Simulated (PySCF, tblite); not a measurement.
**C₅H₁₄AlAs: geometry, infrared bands and NMR shifts**

Aim: predict the infrared bands and NMR shifts of C₅H₁₄AlAs (`C[C@@H]1CC[C@@H]1[AsH2+][AlH3-]`).

The runs use tblite 0.8.0 and PySCF 2.14.0, with density-fitted response routines of our own; the level of theory stands in each step. All values are computed, except where a source is named. Atoms count from 0, in the outputs and in this text.

## Step 1: The starting structure

21 atoms, charge 0, multiplicity 1; geometry from: force field or distance geometry start.

Bonds of the start (Å): C0–C1 1.51, C1–C2 1.50, C2–C3 1.50, C3–C4 1.52, C4–As5 1.95, As5–Al6 2.46, C4–C1 1.50, C0–H7 1.09, C0–H8 1.12, C0–H9 1.13, C1–H10 1.12, C2–H11 1.09, C2–H12 1.12, C3–H13 1.11, C3–H14 1.11, C4–H15 1.11, As5–H16 1.58, As5–H17 1.57, Al6–H18 1.59, Al6–H19 1.61, Al6–H20 1.58.

## Step 2: Optimising the geometry with GFN2-xTB

What the job is given:

```
{"job": {"kind": "relax", "xc": "GFN2-xTB", "basis": "xTB"}, "charge": 0, "multiplicity": 1}
C     -0.908300    -1.526600     0.467700
C     -1.462800    -0.120200     0.377300
C     -1.533100     0.312000    -1.058800
C     -0.685900     1.514300    -0.740400
C     -0.501000     0.989300     0.671600
As     1.307700     0.485600     1.180700
Al     2.548200    -0.626600    -0.623300
H      0.177700    -1.579500     0.539000
H     -1.295800    -2.065100    -0.433400
H     -1.426800    -2.025400     1.338500
H     -2.445700     0.013000     0.899700
H     -1.082300    -0.432400    -1.719600
H     -2.583100     0.619400    -1.279800
H     -1.261300     2.462900    -0.728500
H      0.272000     1.565300    -1.289600
H     -0.945900     1.706800     1.398500
H      2.074000     1.822300     1.539100
H      1.330000    -0.410100     2.465300
H      1.638000    -0.808400    -1.908900
H      2.945200    -2.077800    -0.042000
H      3.830300     0.198500    -1.053500
```

On the command line:

```console
OMP_NUM_THREADS=1 python probes_run.py task.json out
```

The driver reads the jobs from task.json and runs them one after another.

Log:

```text
step      E/eV     max force
  0    -577.49056    2.612
  1    -577.85777    1.852
  2    -578.11390    1.258
  3    -578.41568    1.030
  4    -578.54111    0.905
  5    -578.60285    0.633
  6    -578.64602    0.659
  7    -578.67935    0.463
  8    -578.70040    0.366
  9    -578.71297    0.276
 10    -578.72101    0.186
 11    -578.72811    0.252
 12    -578.73622    0.301
 13    -578.74451    0.260
 14    -578.75133    0.175
 15    -578.75716    0.174
 16    -578.76265    0.202
 17    -578.76768    0.178
 18    -578.77222    0.153
 19    -578.77600    0.141
 20    -578.77947    0.140
 21    -578.78351    0.191
 22    -578.78816    0.187
 23    -578.79293    0.151
 24    -578.79809    0.175
 25    -578.80439    0.199
 26    -578.81225    0.246
 27    -578.82033    0.223
 28    -578.82691    0.179
 29    -578.83235    0.173
 30    -578.83821    0.192
 31    -578.84417    0.265
 32    -578.84877    0.295
 33    -578.85628    0.176
 34    -578.86168    0.130
 35    -578.86528    0.122
 36    -578.86908    0.145
 37    -578.87184    0.104
 38    -578.87378    0.101
 39    -578.87521    0.116
 40    -578.87679    0.135
 41    -578.87837    0.089
 42    -578.88010    0.064
 43    -578.88063    0.074
 44    -578.88163    0.066
 45    -578.88205    0.047
 46    -578.88253    0.044
 47    -578.88297    0.044
 48    -578.88343    0.044
 49    -578.88384    0.060
 50    -578.88428    0.071
 51    -578.88476    0.067
 52    -578.88525    0.048
 53    -578.88567    0.035
 54    -578.88604    0.045
 55    -578.88644    0.053
 56    -578.88693    0.047
 57    -578.88742    0.043
 58    -578.88788    0.043
 59    -578.88831    0.042
 60    -578.88876    0.051
 61    -578.88916    0.044
 62    -578.88944    0.033
 63    -578.88963    0.031
 64    -578.88982    0.033
 65    -578.89010    0.041
 66    -578.89057    0.055
 67    -578.89130    0.074
 68    -578.89220    0.070
 69    -578.89301    0.048
 70    -578.89361    0.047
 71    -578.89412    0.048
 72    -578.89477    0.056
 73    -578.89558    0.064
 74    -578.89633    0.061
 75    -578.89691    0.052
 76    -578.89740    0.049
 77    -578.89794    0.055
 78    -578.89849    0.053
 79    -578.89892    0.035
 80    -578.89921    0.033
 81    -578.89942    0.031
 82    -578.89967    0.031
 83    -578.89989    0.032
 84    -578.90009    0.023
 85    -578.90021    0.025
 86    -578.90031    0.023
 87    -578.90041    0.019
 88    -578.90050    0.020
 89    -578.90060    0.016
 90    -578.90069    0.014
 91    -578.90075    0.019
 92    -578.90080    0.020
 93    -578.90085    0.017
 94    -578.90090    0.013
 95    -578.90094    0.014
 96    -578.90097    0.013
 97    -578.90100    0.012
 98    -578.90105    0.017
 99    -578.90112    0.020
100    -578.90119    0.023
101    -578.90124    0.021
102    -578.90128    0.020
103    -578.90133    0.020
104    -578.90141    0.020
105    -578.90152    0.023
106    -578.90166    0.027
107    -578.90179    0.030
108    -578.90190    0.030
109    -578.90203    0.026
110    -578.90218    0.032
111    -578.90236    0.036
112    -578.90253    0.027
113    -578.90266    0.020
114    -578.90274    0.014
115    -578.90279    0.014
116    -578.90283    0.011
117    -578.90286    0.011
118    -578.90288    0.009
```

Step by step: (not every step is listed)

```
step  energy from step 0 (eV)  largest force (eV/Å)
   0                   0.0000                2.6120
   1                  -0.3672                1.8524
   2                  -0.6233                1.2582
   3                  -0.9251                1.0297
   4                  -1.0506                0.9048
   5                  -1.1123                0.6331
   6                  -1.1555                0.6589
   7                  -1.1888                0.4629
   8                  -1.2098                0.3659
  18                  -1.2817                0.1534
  28                  -1.3364                0.1794
  38                  -1.3832                0.1011
  48                  -1.3929                0.0441
  58                  -1.3973                0.0432
  68                  -1.4016                0.0697
  78                  -1.4079                0.0533
  88                  -1.4099                0.0200
  98                  -1.4105                0.0166
 108                  -1.4113                0.0301
 113                  -1.4121                0.0199
 114                  -1.4122                0.0144
 115                  -1.4122                0.0140
 116                  -1.4123                0.0107
 117                  -1.4123                0.0110
 118                  -1.4123                0.0091
```

Close pairs (by a distance rule), those that changed most:

```
   bond  before (Å)  after (Å)  change (Å)
As5–Al6       2.456      2.597      +0.141
As5–H16       1.582      1.494      -0.088
As5–H17       1.566      1.499      -0.067
  C1–C4       1.498      1.543      +0.046
 C4–As5       1.945      1.986      +0.040
Al6–H19       1.613      1.573      -0.040
  C1–C2       1.501      1.538      +0.037
  C0–H9       1.130      1.094      -0.036
```

The end geometry stands in the next job.

## Step 3: Infrared spectrum with GFN2-xTB

What the job is given:

```
{"job": {"kind": "ir", "xc": "GFN2-xTB", "basis": "xTB"}, "charge": 0, "multiplicity": 1}
C     -0.845710    -1.599948     0.405897
C     -1.452591    -0.212504     0.308840
C     -1.527168     0.395333    -1.102157
C     -0.770525     1.636555    -0.612093
C     -0.546720     0.956130     0.750611
As     1.360694     0.485255     1.039045
Al     2.637835    -0.945567    -0.711265
H      0.075840    -1.651414    -0.191693
H     -1.539681    -2.352584     0.037264
H     -0.598969    -1.830671     1.446163
H     -2.420166    -0.197482     0.819248
H     -0.964351    -0.182319    -1.833211
H     -2.530298     0.579415    -1.482170
H     -1.382600     2.536672    -0.562591
H      0.145180     1.861124    -1.169144
H     -0.919328     1.520071     1.611061
H      1.795551     1.896004     1.268898
H      1.279182     0.250141     2.517360
H      1.690484    -0.602253    -1.922262
H      2.486468    -2.333203     0.012858
H      4.017952    -0.191813    -0.631132
```

Log:

```text
mode    cm-1     km/mol
  1     -33.0      0.32
  2      48.7      0.39
  3      82.1      0.25
  4     109.4      0.19
  5     164.9      0.98
  6     175.0      0.64
  7     204.0      4.49
  8     229.3      1.55
  9     280.6      1.11
 10     350.8      1.94
 11     373.3      2.83
 12     404.8      0.13
 13     425.4      6.69
 14     559.8     10.28
 15     664.8    215.77
 16     702.5     10.06
 17     714.8    544.60
 18     731.7    147.40
 19     752.8    328.97
 20     758.4    417.60
 21     801.2      1.65
 22     905.3      5.15
 23     933.6      2.85
 24     960.8      0.18
 25     984.1    169.98
 26    1013.4      2.98
 27    1036.8      2.03
 28    1044.1     12.49
 29    1065.3      3.16
 30    1140.9      0.48
 31    1162.2      4.94
 32    1175.2      2.70
 33    1193.8      4.74
 34    1212.7      1.44
 35    1241.2      3.41
 36    1253.3      1.05
 37    1260.6      1.19
 38    1316.9      3.29
 39    1389.0      4.56
 40    1450.1      8.40
 41    1459.0      0.52
 42    1471.2      5.54
 43    1473.6      6.96
 44    1638.8    175.15
 45    1647.6    274.71
 46    1656.0    367.90
 47    1919.5    683.17
 48    1960.1    551.78
 49    2881.5     43.89
 50    2902.3     30.31
 51    2915.7     29.69
 52    2936.8     62.29
 53    2957.6     37.09
 54    2988.8     27.41
 55    3008.6     23.80
 56    3009.8     63.94
 57    3030.2     23.70
```

Which atoms move in the most intense modes:

```
cm⁻¹  km/mol                                   atoms
 665   215.8                                H17 43 %
 715   544.6  H19 17 %, H18 17 %, H16 13 %, H20 13 %
 753   329.0                      H20 42 %, H19 32 %
 758   417.6                      H18 46 %, H20 27 %
1648   274.7                      H20 75 %, H19 17 %
1656   367.9                      H19 75 %, H20 19 %
1920   683.2                                H17 98 %
1960   551.8                                H16 98 %
```

## Step 4: Nuclear shieldings: PBE0/pcSseg-1

The job, as its differences from that of step 3:

```diff
@@ -1,2 +1,2 @@
-{"job": {"kind": "ir", "xc": "GFN2-xTB", "basis": "xTB"}, "charge": 0, "multiplicity": 1}
+{"job": {"kind": "nmr", "xc": "PBE0", "basis": "pcSseg-1"}, "charge": 0, "multiplicity": 1}
 C     -0.845710    -1.599948     0.405897
```

Level: GIAO PBE0/pcSseg-1 NMR shielding, non-relativistic, gas phase.

Log:

```text
coarse grid: 74192 points
cycle   1  E = -2676.2421238739  dE = -3.229e-01  |g| = 7.934e-01  |ddm| = 4.101e+00
cycle   2  E = -2676.2321428505  dE =  9.981e-03  |g| = 7.032e-01  |ddm| = 9.367e-01
cycle   3  E = -2676.2963942514  dE = -6.425e-02  |g| = 1.321e-01  |ddm| = 6.603e-01
cycle   4  E = -2676.2999683167  dE = -3.574e-03  |g| = 4.682e-02  |ddm| = 1.697e-01
cycle   5  E = -2676.3004743389  dE = -5.060e-04  |g| = 6.628e-03  |ddm| = 4.792e-02
cycle   6  E = -2676.3004844949  dE = -1.016e-05  |g| = 2.013e-03  |ddm| = 7.707e-03
cycle   7  E = -2676.3004853634  dE = -8.686e-07  |g| = 4.941e-04  |ddm| = 2.018e-03
final grid: 156216 points
cycle   8  E = -2676.3005934974  dE = -1.775e-07  |g| = 5.936e-04  |ddm| = 3.474e-03
cycle   9  E = -2676.3005934485  dE =  4.882e-08  |g| = 7.625e-04  |ddm| = 1.130e-03
cycle  10  E = -2676.3005935783  dE = -1.298e-07  |g| = 3.981e-05  |ddm| = 6.114e-04
cycle  11  E = -2676.3005935786  dE = -3.229e-10  |g| = 1.725e-05  |ddm| = 5.532e-05
converged SCF energy = -2676.3005935786

GIAO shielding tensors (ppm)
atom      isotropic    diamagn.    paramagn.     s11        s22        s33       span
  0 C      159.443     248.715     -89.271    149.035    152.654    176.641     27.607
  1 C      154.206     251.061     -96.856    143.582    150.597    168.438     24.856
  2 C      158.465     249.852     -91.387    146.700    148.695    180.001     33.301
  3 C      163.285     251.022     -87.737    148.886    157.889    183.080     34.195
  4 C      148.349     253.009    -104.660    118.876    157.505    168.665     49.789
  5 As    1673.849    2878.526   -1204.678   1539.119   1647.110   1835.316    296.197
  6 Al     444.503     793.417    -348.913    427.556    437.253    468.701     41.146
  7 H       29.556      31.155      -1.599     24.073     29.986     34.610     10.537
  8 H       30.279      29.462       0.816     25.538     27.425     37.873     12.335
  9 H       30.773      31.348      -0.575     26.826     28.932     36.560      9.734
 10 H       28.982      32.557      -3.575     24.904     27.439     34.605      9.700
 11 H       29.467      30.628      -1.162     26.582     28.347     33.470      6.888
 12 H       29.412      30.336      -0.924     25.666     26.278     36.291     10.626
 13 H       29.241      30.824      -1.583     25.407     26.539     35.776     10.370
 14 H       29.717      31.148      -1.431     25.517     29.107     34.526      9.010
 15 H       28.192      33.621      -5.429     22.598     28.176     33.801     11.202
 16 H       28.344      30.600      -2.255     21.004     23.226     40.803     19.800
 17 H       27.733      30.626      -2.893     20.185     22.494     40.521     20.336
 18 H       27.321      28.460      -1.139     23.449     27.992     30.523      7.074
 19 H       27.480      27.715      -0.235     23.965     26.664     31.812      7.847
 20 H       27.491      27.762      -0.271     23.495     25.851     33.128      9.633
```

Wall time 90 s (1 thread of Arm Neoverse N1, shared host); peak memory 1.1 GiB.

Shifts follow as δ = σ(reference) − σ, with reference shieldings (ppm) from runs at the same level and on the same kind of geometry: 1H TMS 31.72, 13C TMS 186.9, 27Al AlH4- 490.0, 75As AsH3 1989. The references are single molecules in the gas phase. Shifts against hydride references such as AlH4− lie on their own scale. Atoms listed in one row are averaged.

```
        atoms                             environment  σ (ppm)  δ (ppm)
           C4                     sp3 CH bonded to As    148.3     38.6
           C1                        sp3 CH in a ring    154.2     32.7
           C2                       sp3 CH2 in a ring    158.5     28.5
           C0                           methyl carbon    159.4     27.5
           C3                       sp3 CH2 in a ring    163.3     23.6
H18, H19, H20   hydrogen on an aluminium bonded to As    27.43     4.29
          H17  hydrogen on an arsenic bonded to C, Al    27.73     3.98
          H15      hydrogen on an sp3 CH bonded to As    28.19     3.53
          H16  hydrogen on an arsenic bonded to C, Al    28.34     3.37
          H10         hydrogen on an sp3 CH in a ring    28.98     2.73
          H13        hydrogen on an sp3 CH2 in a ring    29.24     2.48
          H12        hydrogen on an sp3 CH2 in a ring    29.41     2.31
          H11        hydrogen on an sp3 CH2 in a ring    29.47     2.25
          H14        hydrogen on an sp3 CH2 in a ring    29.72     2.00
   H7, H8, H9             hydrogen on a methyl carbon    30.20     1.51
          As5            arsenic bonded to C, Al, 2 H     1674      315
          Al6             aluminium bonded to As, 3 H    444.5     45.5
```

The run also stored atomic charges by several schemes (e):

```
atoms  Mulliken    IAO  Hirshfeld  ESP fit
   C0     -0.21  -0.41      -0.12    -0.63
   C1     -0.29  -0.10      -0.02     0.28
   C2     -0.14  -0.27      -0.07    -0.17
   C3     -0.14  -0.26      -0.07    -0.09
   C4     -0.40  -0.28      -0.06    -0.11
  As5     -0.05   0.42       0.29     0.03
  Al6      0.66   0.28       0.26     0.67
```

Mayer bond orders: C0–C1 1.05, C1–C2 1.01, C2–C3 1.07, C3–C4 0.98, C4–As5 0.97, As5–Al6 0.29, C4–C1 0.94.

Ring of atoms C1, C2, C3, C4: NICS(0) 0.8, NICS(1) 0.2, NICS(1)zz 3.7 ppm (means of both faces).

## Step 5: Results

```
                                                              quantity                                                           value
                             strongest single infrared mode (GFN2-xTB)                                           1920 cm⁻¹, 683 km/mol
                                          zero-point energy (GFN2-xTB)                                                  100.3 kcal/mol
                                13C shifts against TMS (PBE0/pcSseg-1)                                38.6, 32.7, 28.5, 27.5, 23.6 ppm
1H shifts against TMS (PBE0/pcSseg-1, means over atoms taken as alike)  4.29, 3.98, 3.53, 3.37, 2.73, 2.48, 2.31, 2.25, 2.00, 1.51 ppm
                              75As shifts against AsH3 (PBE0/pcSseg-1)                                                         315 ppm
                             27Al shifts against AlH4- (PBE0/pcSseg-1)                                                        45.5 ppm
```

**Reading.** Over 118 steps the energy fell by 1.412 eV; of the close pairs, As5–Al6 changed most, 2.456 to 2.597 Å. The lowest mode is imaginary (33i cm⁻¹), so the xTB geometry is not a minimum. The strongest single mode, at 1920 cm⁻¹, moves mainly H17. GFN2-xTB is a fitted tight-binding method: band positions and strengths are rough. Its intensities can rank the bands wrongly. At PBE0/pcSseg-1: Shielding is most anisotropic at As5 (span 296 ppm, paramagnetic term -1205 ppm). Spin-orbit coupling is left out, which matters for shieldings and couplings at and beside the heavy atoms.
